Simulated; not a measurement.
## Molecular dynamics of Li₃V₄Cu₄O₁₆, charge -1

Input:

```yaml
accuracy: low
crystal:
  lattice:
    - [5.652, 0.0, 0.0]
    - [0.0, 5.81, 0.0]
    - [0.0, 0.0, 8.75]
  atoms:
    - { symbol: Li, position: [0.25, 0.25, 0.75] }
    - { symbol: V, position: [0.0, 0.25, 0.387], spin: 1.5 }
    - { symbol: V, position: [0.5, 0.25, 0.113], spin: 1.5 }
    - { symbol: Cu, position: [0.0, 0.0, 0.0] }
    - { symbol: Cu, position: [0.0, 0.5, 0.0] }
    - { symbol: O, position: [0.0, 0.01, 0.275] }
    - { symbol: O, position: [0.0, 0.49, 0.275] }
    - { symbol: O, position: [0.5, 0.49, 0.225] }
    - { symbol: O, position: [0.5, 0.01, 0.225] }
    - { symbol: O, position: [0.23, 0.25, 0.0] }
    - { symbol: O, position: [0.27, 0.75, 0.5] }
    - { symbol: O, position: [0.23, 0.75, 0.0] }
    - { symbol: O, position: [0.27, 0.25, 0.5] }
    - { symbol: Li, position: [0.75, 0.75, 0.25] }
    - { symbol: Li, position: [0.75, 0.25, 0.75] }
    - { symbol: V, position: [0.5, 0.75, 0.887], spin: 1.5 }
    - { symbol: V, position: [0.0, 0.75, 0.613], spin: 1.5 }
    - { symbol: Cu, position: [0.5, 0.5, 0.5] }
    - { symbol: Cu, position: [0.5, 0.0, 0.5] }
    - { symbol: O, position: [0.5, 0.51, 0.775] }
    - { symbol: O, position: [0.5, 0.99, 0.775] }
    - { symbol: O, position: [0.0, 0.99, 0.725] }
    - { symbol: O, position: [0.0, 0.51, 0.725] }
    - { symbol: O, position: [0.73, 0.75, 0.5] }
    - { symbol: O, position: [0.77, 0.25, 0.0] }
    - { symbol: O, position: [0.73, 0.25, 0.5] }
    - { symbol: O, position: [0.77, 0.75, 0.0] }
magnetization:
  spin_polarized: true
total_charge: -1
basis:
  ecutwfc: 420.0
kpoints:
  mp_grid: { grid: [2, 2, 1] }
hamiltonian:
  xc: pbe
scf:
  occupations: { method: fermi_dirac, width: 0.05 }
  lower_state_search: "off"
md:
  timestep: 1
  n_steps: 140
  ensemble: nvt_nose_hoover
  temperature: 1200.0
  initial_velocities: maxwell_boltzmann
  seed: 726849
  nose_hoover: { tau: 50.0, chain_length: 3 }
```

Launched with:

```bash
$ dft run input.yaml --threads 2 --pin off --max-ram 5120MiB --backend cpu --events-out ev --progress --plain --runs-dir out
```

It starts from an unrelaxed structure (largest force component 2.00 eV/Å).

Output, in part (step lines):

```
md step     0: t =     0.00 fs  T =  1200.0 K  F+E_penalty+E_count = -47842.56546884 eV  E_kin = 4.032912 eV  conserved = -47838.53255687 eV  (33 SCF iters)
md step     1: t =     1.00 fs  T =  1191.5 K  F+E_penalty+E_count = -47842.53667107 eV  E_kin = 4.004373 eV  conserved = -47838.53230125 eV  (12 SCF iters)
md step     2: t =     2.00 fs  T =  1172.2 K  F+E_penalty+E_count = -47842.47135641 eV  E_kin = 3.939334 eV  conserved = -47838.53205359 eV  (12 SCF iters)
md step     3: t =     3.00 fs  T =  1143.1 K  F+E_penalty+E_count = -47842.37323049 eV  E_kin = 3.841555 eV  conserved = -47838.53181037 eV  (12 SCF iters)
md step     4: t =     4.00 fs  T =  1105.4 K  F+E_penalty+E_count = -47842.24614735 eV  E_kin = 3.714977 eV  conserved = -47838.53155151 eV  (12 SCF iters)
md step     5: t =     5.00 fs  T =  1060.5 K  F+E_penalty+E_count = -47842.09437270 eV  E_kin = 3.563974 eV  conserved = -47838.53124907 eV  (12 SCF iters)
md step     6: t =     6.00 fs  T =  1009.8 K  F+E_penalty+E_count = -47841.92296818 eV  E_kin = 3.393716 eV  conserved = -47838.53087564 eV  (13 SCF iters)
md step     7: t =     7.00 fs  T =   955.3 K  F+E_penalty+E_count = -47841.73814481 eV  E_kin = 3.210507 eV  conserved = -47838.53041684 eV  (13 SCF iters)
[... lines left out ...]
```

The steps, from the saved trajectory:

```
time (fs)  T (K)  potential energy less start (eV)  conserved less start (meV/atom)
      0.0   1200                             0.000                             0.00
      4.0   1105                             0.319                             0.04
      8.0    899                             1.018                             0.10
     12.0    710                             1.666                             0.17
     16.0    650                             1.889                             0.11
     20.0    624                             2.009                             0.03
     24.0    510                             2.438                             0.12
     28.0    460                             2.654                             0.18
     32.0    558                             2.389                             0.07
     36.0    641                             2.199                             0.09
     40.0    687                             2.156                             0.12
     44.0    727                             2.141                             0.10
     48.0    737                             2.226                             0.12
     52.0    746                             2.309                             0.16
     56.0    806                             2.209                             0.10
     60.0    821                             2.257                             0.06
     64.0    729                             2.652                             0.18
     68.0    708                             2.794                             0.19
     72.0    787                             2.602                             0.11
     76.0    822                             2.561                             0.13
     80.0    814                             2.667                             0.16
     84.0    799                             2.796                             0.15
     88.0    786                             2.923                             0.19
     92.0    854                             2.782                             0.24
     96.0   1059                             2.195                             0.10
    100.0   1171                             1.937                             0.02
    104.0   1058                             2.433                             0.20
    108.0    988                             2.771                             0.23
    112.0   1025                             2.745                             0.14
    116.0   1016                             2.878                             0.17
    120.0    976                             3.118                             0.20
    124.0    942                             3.331                             0.19
    128.0    908                             3.545                             0.21
    132.0    932                             3.571                             0.28
    136.0   1113                             3.074                             0.16
    140.0   1251                             2.742                             0.06
```

The run went to its last step. The conserved energy stayed within 0.28 meV per atom of its start (net change 0.059 meV per atom), so the integration is sound. The mean temperature of the second half is 21 % below the set value. A run of 0.14 ps of so small a system gives no equilibrium averages. No Hubbard correction was used and the magnetic state wasn't searched. Limits of this set-up: coarse k mesh, low accuracy level, charged cell in a uniform background, uncorrected.

Mean squared displacements from the first frame to the last, about the centre of mass: Li 0.13 Å², V 0.07 Å², Cu 0.07 Å², O 0.09 Å².

Last frame:

```xyz
27
Lattice="5.6520 0.0000 0.0000 0.0000 5.8100 0.0000 0.0000 0.0000 8.7500" Properties=species:S:1:pos:R:3
Li 1.398 1.080 6.804
V 0.033 1.633 3.238
V 2.833 1.290 1.165
Cu -0.021 -0.082 0.142
Cu 0.221 2.903 0.116
O 0.165 0.320 2.240
O 0.146 2.829 2.117
O 3.045 2.487 2.176
O 2.824 -0.059 2.085
O 1.383 1.426 0.117
O 0.984 4.235 4.276
O 1.549 4.257 -0.007
O 1.434 1.554 4.623
Li 4.408 4.408 2.121
Li 4.216 1.085 6.723
V 2.991 4.300 7.749
V -0.342 4.383 5.350
Cu 2.824 3.034 4.314
Cu 2.631 0.141 4.050
O 3.073 2.931 6.749
O 2.936 5.671 6.793
O -0.046 5.680 6.506
O -0.196 3.114 6.388
O 3.914 4.519 4.117
O 4.282 1.334 0.212
O 4.304 1.503 4.370
O 4.481 4.282 0.094
```

Run time: 41 min on 2 threads of Arm Neoverse V1 (shared host), peak memory 1 GiB.
